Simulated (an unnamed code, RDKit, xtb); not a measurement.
# Isomers of C6H2N2Se, a sample narrowed down, part 2 of 2

A sample of isomers of C6H2N2Se is drawn. Aim: find which of them has the lowest free energy at 298.15 K, then its properties. The sample is small against all isomers, and the most stable one of this formula need not be in it.

xtb, the unnamed code and PySCF; isolated molecules. The steps go on from the part before.

### 7 Vibrations and thermal terms

The lowest few in one piece go on as finalists. In this search the thermal terms come from GFN2-xTB at its own nearest minimum. The first, c859a:

start.xyz reads:

```xyz
11
c859a
C     -0.797663    -2.278687    -0.920431
C     -0.559738    -0.924622    -0.523438
C     -1.517016    -0.156565     0.096655
C      0.722655     1.058177    -0.279808
C      0.704546    -0.238900    -0.735954
C      1.836240    -0.850128    -1.363149
N     -1.005889    -3.375980    -1.236580
N      2.762670    -1.332024    -1.869967
Se    -0.899024     1.554298     0.483498
H     -2.528388    -0.470247     0.350439
H      1.562678     1.748642    -0.337231
```

On the command line:

```bash
xtb start.xyz --gfn 2 --ohess tight
```

What it wrote, cut to the lines that bear on the results:

```text
* xtb version 6.7.1
[...]
          :  # basis functions                  44          :
[...]
          :  # electrons                        42          :
[...]
          :  Hamiltonian                  GFN2-xTB          :
[...]
          :  net charge                          0          :
          :  unpaired electrons                  0          :
[...]
   *** convergence criteria satisfied after 12 iterations ***
[...]
   *** GEOMETRY OPTIMIZATION CONVERGED AFTER 11 ITERATIONS ***
[...]
   *** convergence criteria satisfied after 3 iterations ***
[...]
         ::                     SUMMARY                     ::
         :::::::::::::::::::::::::::::::::::::::::::::::::::::
         :: total energy             -22.771501497003 Eh    ::
         :: gradient norm              0.000200075024 Eh/a0 ::
         :: HOMO-LUMO gap              3.308516454428 eV    ::
         ::.................................................::
         :: SCC energy               -23.194549628629 Eh    ::
         :: -> isotropic ES            0.016097540223 Eh    ::
         :: -> anisotropic ES          0.004231618293 Eh    ::
         :: -> anisotropic XC          0.036927740607 Eh    ::
         :: -> dispersion             -0.011486307811 Eh    ::
         :: repulsion energy           0.423048131627 Eh    ::
         :: add. restraining           0.000000000000 Eh    ::
         :: total charge              -0.000000000000 e     ::
         :::::::::::::::::::::::::::::::::::::::::::::::::::::
[...]
        21        2.0000           -0.4263960             -11.6028 (HOMO)
        22                         -0.3048102              -8.2943 (LUMO)
[...]
molecular dipole:
                 x           y           z       tot (Debye)
 q only:       -0.687       1.510       0.787
   full:       -0.938       2.064       1.076       6.378
molecular quadrupole (traceless):
[...]
          | TOTAL ENERGY              -22.771501496999 Eh   |
          | TOTAL ENTHALPY            -22.701802651012 Eh   |
          | TOTAL FREE ENERGY         -22.744635403983 Eh   |
          | GRADIENT NORM               0.000200152456 Eh/α |
[...]
```

### 8 Thermal terms of the finalists

As xtb prints them, at 298.15 K, with its own treatment of low modes:

```csv
label,SMILES,spin,lowest mode (cm⁻¹),zero-point (kcal/mol),G − E (kcal/mol)
c859a,N#Cc1c[se]cc1C#N,singlet,93,38.0,16.9
c048a,N#CC#Cc1c[se]cn1,singlet,61,37.5,15.7
c288a,C#Cc1cc(C#N)[se]n1,singlet,95,37.2,15.6
```

### 9 Last filter: a higher level

Each finalist gets a single point at CCSD(T)/def2-SVP + MP2/def2-TZVPP - MP2/def2-SVP.

c859a, CCSD(T)/def2-SVP:

input.yaml reads:

```yaml
crystal:
  periodic: [false, false, false]
  atoms:
    - {symbol: C, position_ang: [-0.797663, -2.278687, -0.920431]}
    - {symbol: C, position_ang: [-0.559738, -0.924622, -0.523438]}
    - {symbol: C, position_ang: [-1.517016, -0.156565, 0.096655]}
    - {symbol: C, position_ang: [0.722655, 1.058177, -0.279808]}
    - {symbol: C, position_ang: [0.704546, -0.238900, -0.735954]}
    - {symbol: C, position_ang: [1.836240, -0.850128, -1.363149]}
    - {symbol: "N", position_ang: [-1.005889, -3.375980, -1.236580]}
    - {symbol: N, position_ang: [2.762670, -1.332024, -1.869967]}
    - {symbol: Se, position_ang: [-0.899024, 1.554298, 0.483498]}
    - {symbol: H, position_ang: [-2.528388, -0.470247, 0.350439]}
    - {symbol: H, position_ang: [1.562678, 1.748642, -0.337231]}
basis:
  gaussian: {orbitals: def2-SVP}
correlation: {method: ccsd_t, frozen_orbitals: {H: 0, Se: 9, "N": 1, C: 1}}
```

On the command line:

```bash
dft run input.yaml --threads 4 --pin off --max-ram 7830MiB --events-out events.jsonl --progress --plain --runs-dir runs
```

What it wrote, cut to the lines that bear on the results:

```text
Warning: RAYON_NUM_THREADS=4 ignored (pool sized by the plan → 4); use --threads N
Functional definition: HF
  name "HF"
[...]
1573 factors; integrals over basis functions are off by at most 1.0e-3 eV
[...]
mean field -74464.06863630 eV, -2736.5040488256 hartree, gradient 1.3e-6 eV, S^2 0.000000; 0 other end points of the search recorded, 0 dependent functions left out; unrestricted orbitals would lower it
17 core orbitals not correlated: weight in the atoms' cores, before any rotation towards them, 1.000 or more for the frozen orbitals, at most 0.000 for the correlated occupied ones
reference -74464.06863630 eV, -2736.5040488256 hartree; 26, 26 occupied and 111, 111 virtual orbitals, 1573 factors
second order -35.57844919 eV of doubles, -0.00000000 eV of singles
cycle   1  -34.43072305 eV  change     1.1e0 eV  update   1.7e-1
[...]
cycle  11  -35.88032660 eV  change    2.7e-5 eV  update   1.5e-5
perturbative correction -1.68569546 eV, -0.0619481656 hartree
Total energy: -74501.63465836 eV, -2737.8845746730 hartree
```

It took 61 s on 4 threads of Arm Neoverse V1, shared host; peak memory 1.6 GiB.

### 10 c859a at MP2/def2-TZVPP

input.yaml reads:

```yaml
basis:
  gaussian:
    orbitals: def2-TZVPP
crystal:
  periodic: [false, false, false]
  atoms:
    - {symbol: C, position_ang: [-0.797663, -2.278687, -0.920431]}
    - {symbol: C, position_ang: [-0.559738, -0.924622, -0.523438]}
    - {symbol: C, position_ang: [-1.517016, -0.156565, 0.096655]}
    - {symbol: C, position_ang: [0.722655, 1.058177, -0.279808]}
    - {symbol: C, position_ang: [0.704546, -0.238900, -0.735954]}
    - {symbol: C, position_ang: [1.836240, -0.850128, -1.363149]}
    - {symbol: N, position_ang: [-1.005889, -3.375980, -1.236580]}
    - {symbol: "N", position_ang: [2.762670, -1.332024, -1.869967]}
    - {symbol: Se, position_ang: [-0.899024, 1.554298, 0.483498]}
    - {symbol: H, position_ang: [-2.528388, -0.470247, 0.350439]}
    - {symbol: H, position_ang: [1.562678, 1.748642, -0.337231]}
total_charge: 0
correlation:
  method: mp2
  frozen_orbitals: {H: 0, Se: 9, "N": 1, C: 1}
```

On the command line:

```bash
dft run input.yaml --threads 4 --pin off --max-ram 7830MiB --events-out events.jsonl --progress --plain --runs-dir runs
```

What it wrote:

```text
Warning: RAYON_NUM_THREADS=4 ignored (pool sized by the plan → 4); use --threads N
[... 2 set-up lines as earlier in the session ...]
  exchange = exact_x
  correlation = 0
2059 factors; integrals over basis functions are off by at most 9.5e-4 eV
mean field evaluation 1: about -74475.0494 eV, gradient 4.8e1 eV
mean field evaluation 2: about -74475.6814 eV, gradient 4.8e1 eV
mean field evaluation 4: about -74482.4016 eV, gradient 7.8e0 eV
mean field evaluation 8: about -74482.6332 eV, gradient 9.4e-1 eV
mean field evaluation 16: about -74482.6389 eV, gradient 2.0e-6 eV
mean field -74482.63887645 eV, -2737.1864925637 hartree, gradient 2.0e-6 eV, S^2 0.000000; 0 other end points of the search recorded, 0 dependent functions left out; unrestricted orbitals would lower it
17 core orbitals not correlated: weight in the atoms' cores, before any rotation towards them, 1.000 or more for the frozen orbitals, at most 0.000 for the correlated occupied ones
reference -74482.63887645 eV, -2737.1864925637 hartree; 26, 26 occupied and 281, 281 virtual orbitals, 2059 factors
second order -42.55798074 eV of doubles, -0.00000000 eV of singles
Total energy: -74525.19685719 eV, -2738.7504695091 hartree
```

Wall time 13 s (4 threads of Arm Neoverse V1, shared host); peak memory 1.2 GiB.

### 11 c048a at CCSD(T)/def2-SVP

input.yaml reads:

```yaml
crystal:
  periodic: [false, false, false]
  atoms:
    - {symbol: C, position_ang: [-2.362037, -3.172102, -1.118762]}
    - {symbol: C, position_ang: [-1.452738, -2.162975, -0.915101]}
    - {symbol: C, position_ang: [-0.644273, -1.267106, -0.733079]}
    - {symbol: C, position_ang: [0.287631, -0.207047, -0.539120]}
    - {symbol: C, position_ang: [0.254681, 0.971851, -1.258888]}
    - {symbol: C, position_ang: [2.055355, 0.692191, 0.480190]}
    - {symbol: "N", position_ang: [-3.136202, -4.025581, -1.295449]}
    - {symbol: N, position_ang: [1.286113, -0.337014, 0.410494]}
    - {symbol: Se, position_ang: [1.625432, 2.100411, -0.721285]}
    - {symbol: H, position_ang: [-0.457770, 1.237457, -2.037700]}
    - {symbol: H, position_ang: [2.900387, 0.779546, 1.168230]}
basis:
  gaussian: {orbitals: def2-SVP}
correlation: {method: ccsd_t, frozen_orbitals: {H: 0, Se: 9, "N": 1, C: 1}}
```

On the command line:

```bash
dft run input.yaml --threads 4 --pin off --max-ram 7830MiB --events-out events.jsonl --progress --plain --runs-dir runs
```

What it wrote, cut to the lines that bear on the results:

```text
Warning: RAYON_NUM_THREADS=4 ignored (pool sized by the plan → 4); use --threads N
[... 2 set-up lines as earlier in the session ...]
[...]
1577 factors; integrals over basis functions are off by at most 1.0e-3 eV
[...]
mean field -74462.51355305 eV, -2736.4469005702 hartree, gradient 6.7e-6 eV, S^2 0.000000; 0 other end points of the search recorded, 0 dependent functions left out; unrestricted orbitals would lower it
17 core orbitals not correlated: weight in the atoms' cores, before any rotation towards them, 1.000 or more for the frozen orbitals, at most 0.000 for the correlated occupied ones
reference -74462.51355305 eV, -2736.4469005702 hartree; 26, 26 occupied and 111, 111 virtual orbitals, 1577 factors
second order -35.66478569 eV of doubles, -0.00000000 eV of singles
cycle   1  -34.43166603 eV  change     1.2e0 eV  update   1.8e-1
[...]
cycle  12  -35.92100789 eV  change   -3.1e-5 eV  update   1.0e-5
perturbative correction -1.73551160 eV, -0.0637788749 hartree
Total energy: -74500.17007254 eV, -2737.8307521368 hartree
```

It took 63 s on 4 threads of Arm Neoverse V1, shared host; peak memory 1.5 GiB.

For c859a, c048a, c288a the log finds that unrestricted Hartree-Fock orbitals lie lower, a sign to watch the closed-shell reference there.

### 12 Free energies and the winner

Energies in kcal/mol from c859a; G adds the thermal terms to the CCSD(T)/def2-SVP + MP2/def2-TZVPP - MP2/def2-SVP energy. The columns left of the relaxed level are at the tight-binding geometries.

```csv
label,SMILES,spin,GFN2-xTB,HF/STO-3G,r2SCAN-D4/def2-SVP,B3LYP/def2-SVP,HF/def2-SVP,MP2/def2-SVP,CCSD(T)/def2-SVP + MP2/def2-TZVPP - MP2/def2-SVP,G,share at equilibrium,T1
c859a,N#Cc1c[se]cc1C#N,singlet,0.0,0.0,0.0,0.0,0.0,0.0,0.0,0.0,100.0 %,0.013
c048a,N#CC#Cc1c[se]cn1,singlet,10.5,42.0,26.0,25.9,35.9,33.9,33.0,31.9,< 0.1 %,0.015
c288a,C#Cc1cc(C#N)[se]n1,singlet,12.9,50.4,37.5,36.5,44.7,41.8,37.7,36.4,< 0.1 %,0.015
```

Lowest found: c859a, `N#Cc1c[se]cc1C#N`, a singlet. Bond lengths: C1–C2 1.431 Å, C2–C3 1.375 Å, C2–C5 1.454 Å, C4–C5 1.375 Å, C5–C6 1.431 Å, C1–N7 1.161 Å, C6–N8 1.161 Å, C3–Se9 1.860 Å, C4–Se9 1.860 Å, C3–H10 1.089 Å, C4–H11 1.089 Å. Some angles: C1–C2–C3 122.5°, C1–C2–C5 123.4°, C3–C2–C5 114.1°, C2–C1–N7 179.2°, C2–C3–Se9 112.1°, C2–C5–C4 114.1°, C2–C5–C6 123.4°, C4–C5–C6 122.5°, C5–C4–Se9 112.1°, C5–C6–N8 179.2°.

```xyz
11

C    -0.7977   -2.2787   -0.9204
C    -0.5597   -0.9246   -0.5234
C    -1.5170   -0.1566    0.0967
C     0.7227    1.0582   -0.2798
C     0.7045   -0.2389   -0.7360
C     1.8362   -0.8501   -1.3631
N    -1.0059   -3.3760   -1.2366
N     2.7627   -1.3320   -1.8700
Se   -0.8990    1.5543    0.4835
H    -2.5284   -0.4702    0.3504
H     1.5627    1.7486   -0.3372
```

### 13 Results

What follows sums up all 2 parts.

```
                                 quantity                                                                  value
                   lowest structure found                                              N#Cc1c[se]cc1C#N, singlet
                            next finalist                   N#CC#Cc1c[se]cn1, singlet, 31.9 kcal/mol higher in G
share at equilibrium, among the finalists                                                                100.0 %
                                   funnel  7 starts, 7 minima at GFN2-xTB, 8 screening runs, 3 relaxed, 3 ranked
```

In words: `N#Cc1c[se]cc1C#N` comes out lowest. The margin of 31.9 kcal/mol over the next finalist is beyond the usual error of the last level; it says nothing of structures that weren't ranked. GFN2-xTB, HF/STO-3G, r2SCAN-D4/def2-SVP, B3LYP/def2-SVP, HF/def2-SVP and MP2/def2-SVP already put its bonding pattern lowest among the structures in one piece. Lowest found is not proven lowest: the search is finite, and each finalist counts with one conformer. Patterns outside the rules of the enumeration were met only by chance.
